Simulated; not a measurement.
# As: one candidate of a structure search, part 2 of 2

The task: take a trial cell of As to zero force and stress.

DFT PBE, scalar-relativistic, plane waves, PAW. Earlier steps stand in the parts before.

## Step 4: Final relaxation

The end of the coarse run is made exact in the group found at a tolerance of 0.06 Å and reduced to its primitive cell.

File input.yaml:

```yaml
crystal:
  lattice:
    - [-1.7415516494, 1.7415516494, 7.0596557337]
    - [1.7415516494, -1.7415516494, 7.0596557337]
    - [1.7415516494, 1.7415516494, -7.0596557337]
  atoms:
    - { symbol: As, position: [0.7874305263, 0.7874305263, 0.0] }
    - { symbol: As, position: [0.5374305263, 0.0374305263, 0.5] }
    - { symbol: As, position: [0.9625694737, 0.4625694737, 0.5] }
    - { symbol: As, position: [0.2125694737, 0.2125694737, 0.0] }
basis:
  ecutwfc: 420
kpoints:
  mp_grid: { grid: [18, 18, 18] }
hamiltonian:
  xc: pbe
scf:
  occupations: { method: gaussian, width: 0.1 }
output:
  forces: true
  stress: true
  eigenvalues: true
  write_density: true
  write_potential: true
  elf: true
  volumetric_format: npy
relax:
  adjacent_minimum: "off"
  f_tol: 0.01
  max_steps: 80
  cell: { stress_tol: 0.05 }
```

Started as:

```
> dft run input.yaml --threads 1 --pin off --max-ram 2560MiB --backend cpu --events-out ev --progress --plain --runs-dir out
```

Standard output:

```text
Warning: RAYON_NUM_THREADS=1 ignored (pool sized by the plan → 1); use --threads N
basis.fft_grid_basis auto: the FFT boxes are laid along the combinations [[1, -1, 0], [0, 1, 0], [1, 0, 1]] of the cell's own vectors, 4.926, 7.477 and 3.483 Å long. The dense box has 36×50×24 points. Along the cell's own vectors, as sized, it would have 50×50×50, 2.89 times as many. Of the 16 symmetry operations that the crystal satisfies within crystal.symmetry.tolerance (time reversal apart; of a slab, those that keep its plane) the dense box along the cell's own vectors carries 16, and the one as laid loses 14 of those. basis.fft_grid_basis: typed keeps the cell's own vectors: state it where this run's energies or levels are differenced outside the engine with another run's, or held beside a run that keeps those vectors. Those combinations have planes normal to reciprocal vector 3, as the cell's own vectors have. Each planar average written beside output.write_density, output.write_potential has a row for each plane of the box: 24. The volumetric files lie along those combinations, not along the cell's own vectors: a cube or XSF file states them, and fields.json those of NumPy files.
[... 8 set-up lines as earlier in the session ...]
Crystal: 4 atoms, lattice volume = 85.648 Å³
Basis set: ecut = 420 eV, 1639 PW (Γ), FFT grids on a1−a2, a2, a1+a3, exchange–correlation on 72×100×48 points (8 copies of the dense FFT grid, shifted against one another)
Bands: 36, of which v1, the nominal top of the filled ones, is band 30 counted from 1 (29 counted from 0)
[... 1 set-up line as earlier in the session ...]
Space group: I41/amd (ITA 141), of the structure as read, at distance tolerance 4.4e-5 Å
k-points: 480 of 5832
[... 6 set-up lines as earlier in the session ...]
SCF iter   1: F=—  HF=-19423.400062 eV  |F-HF|=—  |Δ(HF+E_count)|=         —  Δρ=2.30e-3  dr2=2.76e-3  ethr=1.77e-3  ⟨swp⟩=5.5  Hψ=64810  notcnv=0
preconditioner: auto → Kerker (q_TF=auto, 2.571 Å⁻¹)  [metal: Δε(μ)=0.006 eV  Ē_g=8.869 eV  σ=0.100 eV  W_gap=0.03  n_scr=24 (ndim 8)  ℏωp=17.9 eV  f_vac=0.000  D(μ)=1.89/eV (n_scr^D=12)]
SCF iter   2: F=—  HF=-19423.400696 eV  |F-HF|=—  |Δ(HF+E_count)|=   6.33e-4  Δρ=1.43e-3  dr2=1.19e-3  ethr=4.60e-6  ⟨swp⟩=1.6  Hψ=23032  notcnv=0
SCF iter   3: F=—  HF=-19423.401639 eV  |F-HF|=—  |Δ(HF+E_count)|=   9.43e-4  Δρ=2.03e-4  dr2=3.72e-5  ethr=1.99e-6  ⟨swp⟩=2.4  Hψ=29343  notcnv=0
SCF iter   4: F=—  HF=-19423.401549 eV  |F-HF|=—  |Δ(HF+E_count)|=   8.97e-5  Δρ=1.43e-4  dr2=1.55e-5  ethr=6.20e-8  ⟨swp⟩=2.0  Hψ=31079  notcnv=0
SCF iter   5: F=—  HF=-19423.401555 eV  |F-HF|=—  |Δ(HF+E_count)|=   6.38e-6  Δρ=5.42e-5  dr2=2.22e-6  ethr=2.59e-8  ⟨swp⟩=2.0  Hψ=31094  notcnv=0
SCF iter   6: F=—  HF=-19423.401552 eV  |F-HF|=—  |Δ(HF+E_count)|=   3.25e-6  Δρ=2.08e-5  dr2=3.28e-7  ethr=3.70e-9  ⟨swp⟩=2.0  Hψ=31082  notcnv=0
SCF iter   7: F=-19423.401552 eV  HF=-19423.401552 eV  |F-HF|=5.99e-8  |Δ(HF+E_count)|=   2.32e-7  Δρ=6.31e-6  dr2=3.16e-8  ethr=1.67e-10  ⟨swp⟩=10.5  Hψ=125643  notcnv=0
SCF 1 converged in 7 iterations: F = -19423.401552 eV  dr2 = 3.16e-8
  Residual-converged pass: ⟨swp⟩=1.0  Hψ=19200  notcnv=0  max |occ|·‖R‖ = 7.1e-9 eV (tolerance 1.0e-8 eV)  dr2=3.16e-8  dr2_onsite=6.20e-8  max |Δocc| = 3.5e-11
relax step   1: F+E_penalty+E_count = -19423.40155166 eV  Δ(F+E_penalty+E_count) = +0.000e0 eV  max|allowed force component| = 1.135e-1 eV/Å  Δτ_max = 0.0000 Å  P = -0.166 GPa  Ω = 85.648 Å³  (7 SCF iters, dr2 threshold 1.00e-7 eV, accepted)
Crystal: 4 atoms, lattice volume = 84.562 Å³
[... 2 set-up lines as earlier in the session ...]
iter 1 solved again at ethr=1.98e-6 eV; its pass at ethr=3.10e-3 eV (dr2=1.19e-3 eV) is discarded
SCF iter   1: F=—  HF=-19423.403174 eV  |F-HF|=—  |Δ(HF+E_count)|=         —  Δρ=1.28e-3  dr2=1.26e-3  ethr=1.98e-6  ⟨swp⟩=1.9  Hψ=87514  notcnv=0
preconditioner: auto → Kerker (q_TF=auto, 2.577 Å⁻¹)  [metal: Δε(μ)=0.004 eV  Ē_g=8.907 eV  σ=0.100 eV  W_gap=0.02  n_scr=20 (ndim 8)  ℏωp=18.1 eV  f_vac=0.002  D(μ)=1.90/eV (n_scr^D=12)]
SCF iter   2: F=—  HF=-19423.403095 eV  |F-HF|=—  |Δ(HF+E_count)|=   7.87e-5  Δρ=7.92e-4  dr2=5.80e-4  ethr=1.98e-6  ⟨swp⟩=1.0  Hψ=17280  notcnv=0
SCF iter   3: F=—  HF=-19423.403023 eV  |F-HF|=—  |Δ(HF+E_count)|=   7.17e-5  Δρ=1.37e-4  dr2=1.37e-5  ethr=9.66e-7  ⟨swp⟩=2.0  Hψ=21605  notcnv=0
SCF iter   4: F=—  HF=-19423.403055 eV  |F-HF|=—  |Δ(HF+E_count)|=   3.10e-5  Δρ=3.53e-5  dr2=1.38e-6  ethr=2.29e-8  ⟨swp⟩=2.0  Hψ=31690  notcnv=0
SCF iter   5: F=—  HF=-19423.403054 eV  |F-HF|=—  |Δ(HF+E_count)|=   4.20e-7  Δρ=1.88e-5  dr2=4.51e-7  ethr=6.67e-10  ⟨swp⟩=9.8  Hψ=151823  notcnv=0
SCF iter   6: F=-19423.403054 eV  HF=-19423.403054 eV  |F-HF|=2.20e-8  |Δ(HF+E_count)|=   1.29e-7  Δρ=6.56e-6  dr2=5.69e-8  ethr=6.67e-10  ⟨swp⟩=8.9  Hψ=116653  notcnv=0
SCF 2 converged in 6 iterations: F = -19423.403054 eV  dr2 = 5.69e-8
relax step   2: F+E_penalty+E_count = -19423.40305424 eV  Δ(F+E_penalty+E_count) = -1.503e-3 eV  max|allowed force component| = 1.349e-1 eV/Å  Δτ_max = 0.0341 Å  P = +0.571 GPa  Ω = 84.562 Å³  energy of the carried Pulay correction = +1.529e-4 eV  (6 SCF iters, dr2 threshold 4.00e-7 eV, accepted)
Crystal: 4 atoms, lattice volume = 85.562 Å³
Basis set: ecut = 420 eV, 1655 PW (Γ), FFT grids on a1−a2, a2, a1+a3, exchange–correlation on 72×100×48 points (8 copies of the dense FFT grid, shifted against one another)
iter 1 solved again at ethr=6.72e-7 eV; its pass at ethr=3.10e-3 eV (dr2=4.03e-4 eV) is discarded
SCF iter   1: F=—  HF=-19423.410622 eV  |F-HF|=—  |Δ(HF+E_count)|=         —  Δρ=7.47e-4  dr2=4.09e-4  ethr=6.72e-7  ⟨swp⟩=2.2  Hψ=78537  notcnv=0
preconditioner: auto → Kerker (q_TF=auto, 2.572 Å⁻¹)  [metal: Δε(μ)=0.001 eV  Ē_g=8.867 eV  σ=0.100 eV  W_gap=0.01  n_scr=24 (ndim 8)  ℏωp=18.0 eV  f_vac=0.006  D(μ)=1.78/eV (n_scr^D=12)]
SCF iter   2: F=—  HF=-19423.410577 eV  |F-HF|=—  |Δ(HF+E_count)|=   4.51e-5  Δρ=4.47e-4  dr2=1.70e-4  ethr=6.72e-7  ⟨swp⟩=1.0  Hψ=17280  notcnv=0
SCF iter   3: F=—  HF=-19423.410566 eV  |F-HF|=—  |Δ(HF+E_count)|=   1.01e-5  Δρ=7.15e-5  dr2=5.69e-6  ethr=2.84e-7  ⟨swp⟩=2.0  Hψ=21434  notcnv=0
SCF iter   4: F=—  HF=-19423.410567 eV  |F-HF|=—  |Δ(HF+E_count)|=   1.01e-6  Δρ=2.73e-5  dr2=9.35e-7  ethr=9.48e-9  ⟨swp⟩=2.0  Hψ=31663  notcnv=0
SCF iter   5: F=-19423.410567 eV  HF=-19423.410567 eV  |F-HF|=5.25e-8  |Δ(HF+E_count)|=   2.27e-7  Δρ=1.22e-5  dr2=2.03e-7  ethr=6.67e-10  ⟨swp⟩=8.8  Hψ=145873  notcnv=0
SCF 3 converged in 5 iterations: F = -19423.410567 eV  dr2 = 2.03e-7
relax step   3: F+E_penalty+E_count = -19423.41056730 eV  Δ(F+E_penalty+E_count) = -7.513e-3 eV  max|allowed force component| = 1.627e-2 eV/Å  Δτ_max = 0.0185 Å  P = -0.052 GPa  Ω = 85.562 Å³  energy of the carried Pulay correction = +1.199e-5 eV  (5 SCF iters, dr2 threshold 4.00e-7 eV, accepted)
Crystal: 4 atoms, lattice volume = 85.704 Å³
iter 1 solved again at ethr=2.80e-8 eV; its pass at ethr=3.10e-3 eV (dr2=1.68e-5 eV) is discarded
SCF iter   1: F=—  HF=-19423.410981 eV  |F-HF|=—  |Δ(HF+E_count)|=         —  Δρ=1.82e-4  dr2=1.67e-5  ethr=2.80e-8  ⟨swp⟩=3.0  Hψ=88139  notcnv=0
preconditioner: auto → Kerker (q_TF=auto, 2.571 Å⁻¹)  [metal: Δε(μ)=0.006 eV  Ē_g=8.865 eV  σ=0.100 eV  W_gap=0.03  n_scr=24 (ndim 8)  ℏωp=17.9 eV  f_vac=0.006  D(μ)=1.74/eV (n_scr^D=12)]
SCF iter   2: F=—  HF=-19423.410995 eV  |F-HF|=—  |Δ(HF+E_count)|=   1.39e-5  Δρ=1.09e-4  dr2=6.50e-6  ethr=2.79e-8  ⟨swp⟩=1.0  Hψ=17280  notcnv=0
SCF iter   3: F=—  HF=-19423.410996 eV  |F-HF|=—  |Δ(HF+E_count)|=   3.75e-7  Δρ=1.62e-5  dr2=3.51e-7  ethr=1.08e-8  ⟨swp⟩=3.0  Hψ=30297  notcnv=0
SCF iter   4: F=-19423.410996 eV  HF=-19423.410996 eV  |F-HF|=3.05e-8  |Δ(HF+E_count)|=   3.31e-8  Δρ=4.26e-6  dr2=2.56e-8  ethr=1.28e-10  ⟨swp⟩=8.4  Hψ=112396  notcnv=0
SCF 4 converged in 4 iterations: F = -19423.410996 eV  dr2 = 2.56e-8
relax step   4: F+E_penalty+E_count = -19423.41099557 eV  Δ(F+E_penalty+E_count) = -4.283e-4 eV  max|allowed force component| = 1.314e-2 eV/Å  Δτ_max = 0.0015 Å  P = -0.058 GPa  Ω = 85.704 Å³  energy of the carried Pulay correction = -7.861e-6 eV  (4 SCF iters, dr2 threshold 7.71e-8 eV, accepted)
Crystal: 4 atoms, lattice volume = 85.853 Å³
Basis set: ecut = 420 eV, 1657 PW (Γ), FFT grids on a1−a2, a2, a1+a3, exchange–correlation on 72×100×48 points (8 copies of the dense FFT grid, shifted against one another)
iter 1 solved again at ethr=8.50e-8 eV; its pass at ethr=3.10e-3 eV (dr2=5.10e-5 eV) is discarded
SCF iter   1: F=—  HF=-19423.411339 eV  |F-HF|=—  |Δ(HF+E_count)|=         —  Δρ=3.22e-4  dr2=5.22e-5  ethr=8.50e-8  ⟨swp⟩=3.0  Hψ=90307  notcnv=0
preconditioner: auto → Kerker (q_TF=auto, 2.570 Å⁻¹)  [metal: Δε(μ)=0.003 eV  Ē_g=8.869 eV  σ=0.100 eV  W_gap=0.02  n_scr=20 (ndim 8)  ℏωp=17.9 eV  f_vac=0.008  D(μ)=1.71/eV (n_scr^D=12)]
SCF iter   2: F=—  HF=-19423.411348 eV  |F-HF|=—  |Δ(HF+E_count)|=   8.88e-6  Δρ=1.92e-4  dr2=1.99e-5  ethr=8.50e-8  ⟨swp⟩=1.0  Hψ=17280  notcnv=0
SCF iter   3: F=—  HF=-19423.411349 eV  |F-HF|=—  |Δ(HF+E_count)|=   5.39e-7  Δρ=2.74e-5  dr2=9.69e-7  ethr=3.31e-8  ⟨swp⟩=3.0  Hψ=31098  notcnv=0
SCF iter   4: F=—  HF=-19423.411349 eV  |F-HF|=—  |Δ(HF+E_count)|=   1.31e-8  Δρ=9.31e-6  dr2=1.18e-7  ethr=1.61e-9  ⟨swp⟩=2.0  Hψ=31682  notcnv=0
SCF iter   5: F=-19423.411348 eV  HF=-19423.411348 eV  |F-HF|=3.91e-9  |Δ(HF+E_count)|=   7.29e-8  Δρ=3.24e-6  dr2=9.14e-9  ethr=7.57e-11  ⟨swp⟩=8.0  Hψ=112990  notcnv=0
SCF 5 converged in 5 iterations: F = -19423.411348 eV  dr2 = 9.14e-9
relax step   5: F+E_penalty+E_count = -19423.41134848 eV  Δ(F+E_penalty+E_count) = -3.529e-4 eV  max|allowed force component| = 3.224e-4 eV/Å  Δτ_max = 0.0030 Å  P = +0.022 GPa  Ω = 85.853 Å³  energy of the carried Pulay correction = -2.863e-5 eV  (5 SCF iters, dr2 threshold 4.54e-8 eV, accepted)
Basis set: ecut = 420 eV, 1657 PW (Γ), FFT grids on a1−a2, a2, a1+a3, exchange–correlation on 72×108×48 points (8 copies of the dense FFT grid, shifted against one another)
Initial wavefunctions: pseudopotential atomic-orbital guess (no wavefunctions were taken with the density)
iter 1 solved again at ethr=1.33e-8 eV; its pass at ethr=3.10e-3 eV (dr2=7.99e-6 eV) is discarded
SCF iter   1: F=—  HF=-19423.411403 eV  |F-HF|=—  |Δ(HF+E_count)|=         —  Δρ=2.35e-5  dr2=2.46e-8  ethr=1.33e-8  ⟨swp⟩=3.0  Hψ=101285  notcnv=0
preconditioner: auto → Kerker (q_TF=auto, 2.570 Å⁻¹)  [metal: Δε(μ)=0.002 eV  Ē_g=8.869 eV  σ=0.100 eV  W_gap=0.01  n_scr=20 (ndim 8)  ℏωp=17.9 eV  f_vac=0.008  D(μ)=1.70/eV (n_scr^D=12)]
SCF iter   2: F=—  HF=-19423.411402 eV  |F-HF|=—  |Δ(HF+E_count)|=   1.64e-6  Δρ=1.21e-5  dr2=9.28e-9  ethr=4.11e-11  ⟨swp⟩=2.5  Hψ=29903  notcnv=0
SCF iter   3: F=—  HF=-19423.411403 eV  |F-HF|=—  |Δ(HF+E_count)|=   1.10e-6  Δρ=8.63e-7  dr2=7.97e-10  ethr=1.55e-11  ⟨swp⟩=2.2  Hψ=24093  notcnv=0
SCF iter   4: F=—  HF=-19423.411403 eV  |F-HF|=—  |Δ(HF+E_count)|=   1.12e-9  Δρ=2.23e-7  dr2=6.88e-11  ethr=1.33e-12  ⟨swp⟩=2.0  Hψ=22011  notcnv=0
SCF iter   5: F=-19423.411403 eV  HF=-19423.411403 eV  |F-HF|=1.82e-11  |Δ(HF+E_count)|=  7.28e-12  Δρ=1.00e-7  dr2=9.85e-12  ethr=1.00e-12  ⟨swp⟩=5.0  Hψ=76965  notcnv=0
SCF 6 converged in 5 iterations: F = -19423.411403 eV  dr2 = 9.85e-12
relax step   6: F+E_penalty+E_count = -19423.41140287 eV  Δ(F+E_penalty+E_count) = -5.439e-5 eV  max|allowed force component| = 3.524e-4 eV/Å  Δτ_max = 0.0000 Å  P = +0.023 GPa  Ω = 85.853 Å³  stress off target by 4.61e-2 GPa  SCF on the basis re-selected at this cell (its energy is not comparable with the rows above)  (5 SCF iters)
basis re-selected at this cell: Δ(F+E_penalty+E_count) = -5.439e-5 eV, ΔP = +0.001 GPa vs the last step (what re-selecting the basis moved, of the pressure what is left beyond the Pulay correction that the steps carried, after the strain that the cell walked since its last selection, with what the two solves' SCF thresholds leave and, on support functions, any second-order correction that the steps lacked; it is no measure of the basis error at this ecutwfc). The dense FFT grid was sized anew with the basis: this SCF ran on 36×54×24 points, the steps before it on 36×50×24, so part of this shift can come from that change (see relax.cell in the input reference). This SCF's stress stands 4.61e-2 GPa from its target on what of the cell is left free (relax.cell.stress_tol is 5.00e-2 GPa) and its largest allowed force component is 3.52e-4 eV/Å (relax.f_tol is 1.00e-2 eV/Å): within both
SCF converged after 5 iterations
Free energy (F): -19423.411403 eV
Harris-Foulkes:  -19423.411403 eV  (|F-HF|=1.82e-11)
Internal energy: -19423.402882 eV  (E = F + TS)
E sigma→0 (E₀):  -19423.407142 eV
Entropy (-TS):   -0.008521 eV (-2.130 meV/atom)
Fermi energy:    10.324028 eV
--- Per-component energies (eV) ---
  E_band       = -933.636332
  E_kinetic    = 408.022375
  E_local      = -6636.350678  (includes V_loc(G=0)·N_el)
  E_nonlocal   = -2683.266062
  E_hartree    = 3680.548053
  E_xc         = -316.188713
  E_vxc        = -315.897234  (∫ρ·V_xc dr)
  E_paw        = -7337.781602  (= ΣΔE_a)
  E_vpaw       = 932.759071  (= ΣTr[D̂ρ^β])
  E_aug_tail   = 0.000033  (compensation charges beyond the density's cutoff)
  E_ewald      = -6538.386288
  E_smearing   = -0.008521  (= −TS)
  E_closure    = -0.000000  (closes the sum)
  Σ components = -19423.411403   (vs F -19423.411403, Δ=0.00e0)
--- Forces (eV/Å), atoms counted from 1 ---
  atom   1  As    -0.00000000    -0.00000000    -0.00035243
  atom   2  As     0.00000000    -0.00000000    -0.00035243
  atom   3  As     0.00000000    -0.00000000     0.00035243
  atom   4  As    -0.00000000    -0.00000000     0.00035243
  max |Σ_I F_I| component: 9.97e-18 eV/Å
--- Stress (GPa, compression-positive) ---
        0.011304      -0.000000       0.000000
       -0.000000       0.011304       0.000000
        0.000000       0.000000       0.046106
  P = ⅓ Tr σ = 0.0229 GPa (0.229 kbar)
--- Band table (eV; the first three rows and the last of 480) ---
  k-point 0: bands = ["-25.6022", "-25.6001", "-25.5841", "-25.5840", "-25.5538", "-25.5538", "-25.5451", "-25.5451", "-25.5405", "-25.5373", "-25.5301", "-25.5270", "-25.5246", "-25.5231", "-25.5213", "-25.5213", "-25.5173", "-25.5173", "-25.5019", "-25.4999", "-4.1855", "-3.0297", "0.8459", "4.2954", "8.4064", "8.4071", "8.4071", "8.5033", "8.5033", "8.8097", "11.2561", "12.5265", "14.8048", "14.8048", "14.9256", "15.2844"]
  k-point 1: bands = ["-25.6020", "-25.5999", "-25.5831", "-25.5831", "-25.5567", "-25.5535", "-25.5481", "-25.5452", "-25.5388", "-25.5352", "-25.5311", "-25.5301", "-25.5270", "-25.5255", "-25.5207", "-25.5173", "-25.5169", "-25.5141", "-25.5013", "-25.4995", "-4.1135", "-2.9580", "0.8633", "4.0937", "7.5589", "8.0934", "8.1601", "8.5102", "8.6388", "9.9339", "11.5181", "12.3682", "14.6529", "14.6872", "14.8778", "15.0917"]
  k-point 2: bands = ["-25.6011", "-25.5992", "-25.5806", "-25.5801", "-25.5621", "-25.5532", "-25.5527", "-25.5454", "-25.5371", "-25.5350", "-25.5336", "-25.5322", "-25.5311", "-25.5260", "-25.5203", "-25.5160", "-25.5133", "-25.5090", "-25.4999", "-25.4988", "-3.8983", "-2.7438", "0.9041", "3.5930", "6.7004", "7.5287", "7.5707", "8.7744", "8.7778", "11.3209", "11.7302", "12.1775", "13.9775", "14.3264", "14.6396", "14.7076"]
  k-point 479: bands = ["-25.6012", "-25.6012", "-25.5842", "-25.5842", "-25.5547", "-25.5547", "-25.5429", "-25.5429", "-25.5379", "-25.5379", "-25.5306", "-25.5306", "-25.5254", "-25.5254", "-25.5227", "-25.5227", "-25.5146", "-25.5146", "-25.5009", "-25.5009", "-3.7154", "-3.7154", "2.4585", "2.4585", "8.0307", "8.0307", "8.6953", "8.6953", "9.0234", "9.0234", "12.3316", "12.3316", "13.6841", "13.6841", "14.8376", "14.8376"]
--- Relaxed structure (5 steps of the walk, 5 accepted, 1 SCFs on fresh bases) ---
  F+E_penalty+E_count = -19423.41140287 eV   max|allowed force component| = 3.524e-4 eV/Å   (the final SCF, on the basis selected at the relaxed cell)
  cell:  # Å, volume = 85.8527 Å³
    - [-1.7254662269482424, 1.7254662269482424, 7.209099684280182]
    - [1.7254662269482424, -1.7254662269482424, 7.209099684280182]
    - [1.7254662269482424, 1.7254662269482424, -7.209099684280182]
  atoms:
    - { symbol: As, position: [0.788215199415607, 0.788215199415607, 7.117855517038057e-34] }
    - { symbol: As, position: [0.5382151994156069, 0.03821519941560701, 0.49999999999999994] }
    - { symbol: As, position: [0.9617848005843931, 0.46178480058439314, 0.49999999999999994] }
    - { symbol: As, position: [0.21178480058439303, 0.21178480058439303, 1.7260760369025023e-34] }
```

It took 11 min on 1 thread of Arm Neoverse V1, shared host; peak memory 1.2 GiB.

Relaxation path:

```csv
step,E - E(step 1) (eV/cell),largest force component (eV/Å),pressure (GPa),volume (Å³)
1,0.0000,0.1135,-0.17,85.65
2,-0.0015,0.1349,0.57,84.56
3,-0.0090,0.0163,-0.05,85.56
4,-0.0094,0.0131,-0.06,85.70
5,-0.0098,0.0003,0.02,85.85
6,-0.0099,0.0004,0.02,85.85
```

Step 1 is the start. Step 6 repeats the geometry before it on a plane-wave basis chosen anew for that cell, so its energy need not be comparable with the rows above.

Lengths and angles in the start's conventional setting:

|  | before | after | change |
| --- | --- | --- | --- |
| a (Å) | 3.483 | 3.451 | -0.9 % |
| b (Å) | 3.483 | 3.451 | -0.9 % |
| c (Å) | 14.119 | 14.418 | +2.1 % |
| volume (Å³/atom) | 21.41 | 21.46 | +0.2 % |
| shortest distance (Å) | 2.680 | 2.677 | -0.1 % |
| space group (0.01 Å) | I4_1/amd | I4_1/amd | same |

The run keeps the 16 symmetry operations of the start, so it could not have lowered the symmetry.

Axes a, b and c in the maps are those of this run's conventional cell (a, b, c = 3.451, 3.451, 14.418 Å).

Density in a lattice plane of the grid's cell (edges 3.45 and 14.42 Å, at 0.000 of the third edge), which holds As.

Ten even steps from ' ' (0.04 e/Å³) to '@' (27.08 e/Å³):
```
    ..@@..  
            
            
@@..      ..
..          
            
            
            
    ..@@..  
      ..    
            
            
            
            
..          
@@..      ..
            
            
            
      ..    
```
Columns run along the first of these edges and rows up along the second, over one cell in 6 and 20 even steps from the bottom left corner. Atoms in the plane (fractional): As at (0.00, 0.79), As at (0.50, 0.54), As at (0.50, 0.96), As at (0.00, 0.21).

ELF in the same plane.

Ten even steps from ' ' (0.05) to '@' (0.73):
```
  **##--##**
::--%%@@%%--
@@@@--::--@@
==##**  **##
++%%++..++%%
**==..  ..==
    ..::..  
  ==@@@@@@==
  **##--##**
..++%%++%%++
  ..==**==..
            
            
**==..  ..==
++%%++..++%%
==##**  **##
@@@@==  ==@@
::..      ..
  ..==**==..
..++%%++%%++
```
Columns run along the first of these edges and rows up along the second, over one cell in 6 and 20 even steps from the bottom left corner. Atoms in the plane (fractional): As at (0.00, 0.79), As at (0.50, 0.54), As at (0.50, 0.96), As at (0.00, 0.21).

Both are smooth fields of the valence electrons: close to the nuclei they are not physical.

Outside the cores ELF peaks at 0.73 beside As, off the lines to its neighbours, 0.9 Å from As.

## Step 5: Variant: xc_grid 1, mp_grid.grid [22, 22, 22], scf.algorithm density_mixing

File input.yaml:

```yaml
crystal:
  lattice:
    - [-1.7254662269, 1.7254662269, 7.2090996843]
    - [1.7254662269, -1.7254662269, 7.2090996843]
    - [1.7254662269, 1.7254662269, -7.2090996843]
  atoms:
    - { symbol: As, position: [0.7882151994, 0.7882151994, 0.0] }
    - { symbol: As, position: [0.5382151994, 0.0382151994, 0.5] }
    - { symbol: As, position: [0.9617848006, 0.4617848006, 0.5] }
    - { symbol: As, position: [0.2117848006, 0.2117848006, 0.0] }
basis:
  ecutwfc: 420
  xc_grid: 1
kpoints:
  mp_grid: { grid: [22, 22, 22] }
hamiltonian:
  xc: pbe
scf:
  occupations: { method: gaussian, width: 0.1 }
  algorithm: density_mixing
output:
  forces: true
  eigenvalues: true
  stress: true
```

Started as:

```
> dft run input.yaml --threads 1 --pin off --max-ram 2560MiB --backend cpu --events-out ev --progress --plain --runs-dir out
```

Standard output (excerpt; [...] marks lines left out):

```text
Warning: RAYON_NUM_THREADS=1 ignored (pool sized by the plan → 1); use --threads N
[...]
[... 3 set-up lines as earlier in the session ...]
[...]
Crystal: 4 atoms, lattice volume = 85.853 Å³
Basis set: ecut = 420 eV, 1657 PW (Γ), FFT grids on a1+a3, a2+a3, a3
Bands: 36, of which v1, the nominal top of the filled ones, is band 30 counted from 1 (29 counted from 0)
[...]
--- Forces (eV/Å), atoms counted from 1 ---
  atom   1  As     0.00000000    -0.00000000     0.00603034
  atom   2  As     0.00000000    -0.00000000     0.00603034
  atom   3  As    -0.00000000     0.00000000    -0.00603034
  atom   4  As    -0.00000000    -0.00000000    -0.00603034
[...]
--- Stress (GPa, compression-positive) ---
        0.014191      -0.000000       0.000000
       -0.000000       0.014191       0.000000
        0.000000      -0.000000       0.040123
  P = ⅓ Tr σ = 0.0228 GPa (0.228 kbar)
--- Band table (eV; the first three rows and the last of 834) ---
[...]
```

Run time: 2.4 min. Hardware: 1 thread of Arm Neoverse V1, shared host; peak memory 1.6 GiB.

```tsv
run	ending	energy change	pressure (GPa)	gap (eV)	force (eV/Å)	cycles	time
step 4	converged	0	0.0	0.00	0.00	-	11 min
variant	converged	+0.3 meV/atom	0.0	0.00	0.01	7	2.4 min
```

Changing the numerical grids, k-point mesh and solver leaves the energy as it was (+0.3 meV/atom).

## Step 6: Outcome

The summary covers parts 1 to 2. Changes of volume or cell count from the first structure of part 1.

| quantity | value |
| --- | --- |
| symmetry at the end (tolerance 0.05 Å) | space group I4_1/amd (No. 141) |
| conventional cell | a = 3.451 Å, b = 3.451 Å, c = 14.418 Å, α = 90.00°, β = 90.00°, γ = 90.00° |
| volume | 21.46 Å³/atom |
| energy over the standard state | +0.28 eV/atom |
| gap on the mesh | none (metal) |

The space group I4_1/amd (No. 141) is kept, and the volume per atom grows by 37.2 % from the first guess. It lies above the element's standard state, so it is metastable at best. No finished test with a distortion of lower symmetry is shown, so the end may be a saddle point.
